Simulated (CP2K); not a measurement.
**CH2CuNO (Cu(CO)(NH2)) at IPEA1-xTB**

What is the vertical ionisation energy of CH2CuNO (Cu(CO)(NH2)) at IPEA1-xTB? 

The results are computed with CP2K 2026.2.

4 further runs of the same task are left out: 4 set aside as unsound or not needed.

**1. The molecule**

CH2CuNO: 6 atoms, total charge 0, spin state singlet. SMILES: `[NH2][Cu]<-[C-]#[O+]`. The shape comes from GFN2-xTB, which is rough for such elements, and wasn't checked as a minimum. This is one conformer, not always the lowest.

Bond lengths: Cu1–C2 1.736 Å, C2–O3 1.145 Å, Cu1–N4 1.745 Å, N4–H5 1.011 Å, N4–H6 1.011 Å. Angles: Cu1–C2–O3 179.9°, C2–Cu1–N4 179.9°, Cu1–N4–H5 126.1°, Cu1–N4–H6 126.2°, H5–N4–H6 107.8°.

**2. Energy and forces at IPEA1-xTB**

File mol.inp:

```
&GLOBAL
 PROJECT_NAME mol
 RUN_TYPE ENERGY_FORCE
 PRINT_LEVEL MEDIUM
&END

&FORCE_EVAL
 METHOD QUICKSTEP
 &DFT
  # Quickstep
  &QS
   METHOD XTB
   EPS_DEFAULT 1.0E-10
   &XTB
    GFN_TYPE TBLITE
    &TBLITE
     METHOD IPEA1
    &END
    CHECK_ATOMIC_CHARGES F
   &END
  &END
  # isolated system
  &POISSON
   PERIODIC NONE
   POISSON_SOLVER ANALYTIC
  &END
  &SCF
   SCF_GUESS ATOMIC
   EPS_SCF 1.0E-07
   MAX_SCF 150
   ADDED_MOS 8
   &DIAGONALIZATION
    ALGORITHM STANDARD
   &END
   &MIXING
    METHOD DIRECT_P_MIXING
    ALPHA 0.4
   &END
   &SMEAR ON
    METHOD FERMI_DIRAC
    ELECTRONIC_TEMPERATURE [K] 300
   &END
  &END
  &PRINT
   &MOMENTS
    PERIODIC F
    REFERENCE COM
    MAX_MOMENT 1
   &END
   &MO ON
    ENERGIES T
    OCCUPATION_NUMBERS T
    NDIGITS 6
    &EACH
     QS_SCF 0
    &END
    ADD_LAST NUMERIC
   &END
   &HIRSHFELD OFF
   &END
  &END
 &END
 &SUBSYS
  # vacuum box
  &CELL
   ABC 9.1 9.2 13.2
   PERIODIC NONE
  &END
  &COORD
   SCALED T
   Cu   0.50082802   0.50068370   0.47955379
   C    0.50150385   0.50086413   0.61109470
   O    0.50170275   0.50082065   0.69781742
   N    0.50027308   0.50029239   0.34735682
   H    0.56104121   0.43489565   0.30223636
   H    0.43895879   0.56510435   0.30218258
  &END
 &END
 &PRINT
  &FORCES ON
  &END
 &END
&END
```

Run with:

```
$ OMP_NUM_THREADS=1 cp2k.psmp -i mol.inp -o mol.out
```

The log of the run:

```text
CP2K| version string:                                       CP2K version 2026.2
[...]
 GLOBAL| Method name                                                        CP2K
[...]
 GLOBAL| Run type                                                   ENERGY_FORCE
[...]
                             - Atoms:                                          6
[...]
                             - Spherical basis functions:                     28
[...]
 Number of electrons:                                                         28
[...]
  *** SCF run converged in    19 steps ***
[...]
  Fermi energy:                                                -0.27972748468504
[...]
 TB_DIPOLE| Moment [Debye]         -0.00263796      -0.00080081      -0.93383295
 TB_DIPOLE| Derivative [a.u.]       0.00000000       0.00000000       0.00000000
[...]
 ENERGY| Total FORCE_EVAL ( QS ) energy [hartree]            -16.542071975020480
 FORCES| Atomic forces [hartree/bohr]
 FORCES|   Atom     x               y               z               |f|
 FORCES|      1  2.21888348E-04  6.98061634E-05  2.99203370E-02   2.99212412E-02
 FORCES|      2 -5.59930093E-05 -4.51079363E-05  5.51439188E-02   5.51439657E-02
 FORCES|      3 -2.45529097E-05  4.83064968E-05 -5.66852067E-02   5.66852326E-02
 FORCES|      4 -9.86028054E-05 -5.19555554E-05  8.84495053E-04   8.91489423E-04
 FORCES|      5  8.06281788E-04 -9.02993708E-04 -1.46310666E-02   1.46810625E-02
 FORCES|      6 -8.49021411E-04  8.81944540E-04 -1.46324776E-02   1.46835985E-02
 FORCES| Sum    -1.26851654E-17  7.40510084E-17  5.89805982E-17
 FORCES| Total atomic force                                       9.55153193E-17
[...]
```

It took 1.2 s on 1 thread of Intel Xeon Platinum 8488C (Sapphire Rapids), shared host; peak memory 0.19 GiB.

**3. The doublet cation**

File calc.inp:

```
&GLOBAL
  PROJECT calc
  RUN_TYPE ENERGY_FORCE
  PRINT_LEVEL MEDIUM
&END GLOBAL

&FORCE_EVAL
  METHOD Quickstep
  &DFT
    CHARGE 1
    MULTIPLICITY 2
    UKS T
    &QS
      METHOD XTB
      EPS_DEFAULT 1.0E-10
      &XTB
        GFN_TYPE TBLITE
        &TBLITE
          METHOD IPEA1
        &END TBLITE
        CHECK_ATOMIC_CHARGES F
      &END XTB
    &END QS
    # no periodic images
    &POISSON
      PERIODIC NONE
      POISSON_SOLVER ANALYTIC
    &END POISSON
    &SCF
      SCF_GUESS ATOMIC
      EPS_SCF 1.0E-07
      MAX_SCF 150
      ADDED_MOS 2
      &DIAGONALIZATION
        ALGORITHM STANDARD
      &END DIAGONALIZATION
      &MIXING
        METHOD DIRECT_P_MIXING
        ALPHA 0.4
      &END MIXING
      &SMEAR ON
        METHOD FERMI_DIRAC
        ELECTRONIC_TEMPERATURE [K] 300
      &END SMEAR
    &END SCF
    # extra output
    &PRINT
      &MOMENTS
        PERIODIC F
        REFERENCE COM
        MAX_MOMENT 1
      &END MOMENTS
      &MO ON
        ENERGIES T
        OCCUPATION_NUMBERS T
        NDIGITS 6
        &EACH
          QS_SCF 0
        &END EACH
        ADD_LAST NUMERIC
      &END MO
      &HIRSHFELD OFF
      &END HIRSHFELD
    &END PRINT
  &END DFT
  # structure
  &SUBSYS
    # vacuum box
    &CELL
      ABC [angstrom] 9.1 9.2 13.2
      PERIODIC NONE
    &END CELL
    &COORD
      SCALED T
      Cu   0.50082802   0.50068370   0.47955379
      C    0.50150385   0.50086413   0.61109470
      O    0.50170275   0.50082065   0.69781742
      N    0.50027308   0.50029239   0.34735682
      H    0.56104121   0.43489565   0.30223636
      H    0.43895879   0.56510435   0.30218258
    &END COORD
  &END SUBSYS
  # extra output
  &PRINT
    &FORCES ON
    &END FORCES
  &END PRINT
&END FORCE_EVAL
```

Run with:

```
$ OMP_NUM_THREADS=1 cp2k.psmp calc.inp > calc.out
```

The log of the run:

```text
CP2K| version string:                                       CP2K version 2026.2
[...]
 GLOBAL| Method name                                                        CP2K
[...]
 GLOBAL| Run type                                                   ENERGY_FORCE
[...]
                             - Atoms:                                          6
[...]
                             - Spherical basis functions:                     28
[...]
 Number of electrons:                                                         14
[...]
  *** SCF run converged in    35 steps ***
[...]
  Fermi energy:                                                -0.57243565722845
[...]
 TB_DIPOLE| Moment [Debye]         -0.01104037      -0.00690860      -3.52586612
 TB_DIPOLE| Derivative [a.u.]       0.00000000       0.00000000       0.00000000
[...]
 ENERGY| Total FORCE_EVAL ( QS ) energy [hartree]            -16.074970134600751
 FORCES| Atomic forces [hartree/bohr]
 FORCES|   Atom     x               y               z               |f|
 FORCES|      1 -2.35156809E-04 -2.86028210E-04 -1.28726435E-02   1.28779680E-02
 FORCES|      2  3.12302401E-04  1.77552029E-04  1.13900717E-01   1.13901283E-01
 FORCES|      3 -1.74924040E-04 -2.21170399E-05 -9.51987001E-02   9.51988633E-02
 FORCES|      4  3.91466525E-04  3.84128670E-04  2.28010029E-02   2.28075982E-02
 FORCES|      5  1.93467696E-03 -2.37137468E-03 -1.43144012E-02   1.46379123E-02
 FORCES|      6 -2.22836504E-03  2.11783924E-03 -1.43159750E-02   1.46423357E-02
 FORCES| Sum     8.67361738E-18  3.46944695E-17  3.78169718E-16
 FORCES| Total atomic force                                       3.79856912E-16
[...]
```

It took 1.2 s on 1 thread of Intel Xeon Platinum 8488C (Sapphire Rapids), shared host; peak memory 0.19 GiB.

**4. Results**

At IPEA1-xTB:

| quantity | value |
| --- | --- |
| singlet CH2CuNO: total energy | -16.54207 Eh |
| singlet CH2CuNO: dipole moment (from atomic charges alone) | 0.93 D |
| singlet CH2CuNO: HOMO energy | -9.92 eV |
| singlet CH2CuNO: LUMO energy | -6.72 eV |
| singlet CH2CuNO: HOMO–LUMO gap | 3.21 eV |
| singlet CH2CuNO: largest force on an atom | 2.915 eV/Å |
| doublet cation: total energy | -16.07497 Eh |
| doublet cation: HOMO energy (highest over α and β) | -15.63 eV |
| doublet cation: LUMO energy (lowest over α and β) | -15.52 eV |
| doublet cation: largest force on an atom | 5.857 eV/Å |
| vertical ionisation energy (to the doublet cation) | 12.710 eV |

Removing an electron at fixed nuclei costs 12.71 eV (293 kcal/mol). The largest force (singlet CH2CuNO) is 2.91 eV/Å: the shape isn't a stationary point for this species at this level. No empirical shift is applied, and without it xTB methods put this difference several eV too high. The dipole (singlet CH2CuNO) comes from point charges on the atoms alone, without atomic dipoles, so it is partial.
